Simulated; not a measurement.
Write a Python script for the program, Python API that makes harmonic frequencies at the relaxed geometry of Ge2H6O, SMILES [OH][GeH2][GeH3]. Level of theory (for the species named): PBE0, def2-SVP basis, multiplicity 1.

```
atom    x (Å)    y (Å)    z (Å)
   O  -1.6480   1.0587  -0.7735
  Ge   0.0111   1.0220  -0.2717
  Ge   0.4395  -1.1368   0.6322
   H  -1.7115   0.3965  -1.4652
   H   0.9368   1.2645  -1.5113
   H   0.2813   2.1238   0.8040
   H   1.9831  -1.2057   1.0921
   H   0.2383  -2.2033  -0.4364
   H  -0.4421  -1.3660   1.9127
```

`freq.py`
```python
import dft as az
from ase import Atoms
from ase.thermochemistry import IdealGasThermo
import numpy as np

geometry = (
    az.Crystal.molecule()
    .atom("O", (-1.648, 1.0587, -0.7735))
    .atom("Ge", (0.0111, 1.022, -0.2717))
    .atom("Ge", (0.4395, -1.1368, 0.6322))
    .atom("H", (-1.7115, 0.3965, -1.4652))
    .atom("H", (0.9368, 1.2645, -1.5113))
    .atom("H", (0.2813, 2.1238, 0.804))
    .atom("H", (1.9831, -1.2057, 1.0921))
    .atom("H", (0.2383, -2.2033, -0.4364))
    .atom("H", (-0.4421, -1.366, 1.9127))
)

base = geometry.calculation()
base = base.basis(gaussian="def2-SVP")
base = base.functional("PBE0")
symbols = [site.symbol for site in geometry.cartesian_sites]
start = np.array([site.position_ang for site in geometry.cartesian_sites], dtype=float)
rep = base.relax(force_tolerance=0.003).run(threads=1, pin="off").report
end = np.array(rep["positions_ang"])

print("final positions (A) and the move of each atom")
for symbol, xyz, old in zip(symbols, end, start):
    print(f"{symbol:2s} {xyz[0]:10.5f} {xyz[1]:10.5f} {xyz[2]:10.5f}   {np.linalg.norm(xyz - old):7.4f}")

minimum = az.Crystal.molecule()
for symbol, place in zip(symbols, end):
    minimum = minimum.atom(symbol, place.tolist())
vibrating = (
    minimum.calculation()
    .basis(gaussian="def2-SVP")
    .functional("PBE0")
    .phonons(temperatures=(200, 600, 100))
)
vib = vibrating.run(threads=1, pin="off").report["vibrations"]
sums = vib["harmonic_sums"]
modes = [m["omega_inv_cm"] for m in sums["modes_at_gamma"] if m["rigid_motion"] == "no"]
print("frequencies (1/cm):", " ".join(f"{w:.0f}" for w in modes))
print("imaginary modes:", sum(w < 0 for w in modes), " zero-point energy:", round(sums["zero_point_energy_ev"], 4), "eV")
gas = IdealGasThermo(vib_energies=[w / 8065.544 for w in modes if w > 0], geometry="linear" if len(modes) == 3 * len(symbols) - 5 else "nonlinear",
                     atoms=Atoms(symbols, positions=end), symmetrynumber=1, spin=0.0)
print(f"H(298 K) - E = {gas.get_enthalpy(298.15, verbose=False):.4f} eV")
print(f"S(298 K, 1 bar) = {96485.33 * gas.get_entropy(298.15, 1e5, verbose=False):.1f} J/(mol K) with symmetry number 1")
```

`python freq.py` gives:
```text
final positions (A) and the move of each atom
O    -1.64109    1.11823   -0.82981    0.0822
Ge    0.06240    1.02881   -0.28687    0.0539
Ge    0.51331   -1.15934    0.67124    0.0865
H    -1.85629    0.44127   -1.47994    0.1523
H     1.01096    1.31619   -1.47527    0.0973
H     0.17144    2.15147    0.75613    0.1230
H     1.99027   -1.28109    1.09301    0.0757
H     0.21505   -2.25855   -0.36784    0.0911
H    -0.37755   -1.40328    1.90226    0.0753
frequencies (1/cm): 84 120 197 266 344 456 527 681 693 761 810 869 884 888 925 2115 2144 2151 2161 2177 3907
imaginary modes: 0  zero-point energy: 1.4357 eV
H(298 K) - E = 1.6460 eV
S(298 K, 1 bar) = 347.5 J/(mol K) with symmetry number 1
```

What to keep in mind:
- The frequencies are harmonic and unscaled, in a modest basis. The result belongs to the one conformer reached from this start, and soft torsions count as harmonic oscillators.
- The entropy takes a symmetry number of 1; a symmetric molecule's is lower by R ln(sigma).
- It ran for 6 min on 1 thread of Intel(R) Xeon(R) Platinum 8259CL CPU @ 2.50GHz (Skylake/Cascade Lake), with other jobs on the host, peak memory 0.4 GiB.

(Lines on the test bed's own set-up are left out of the output.)
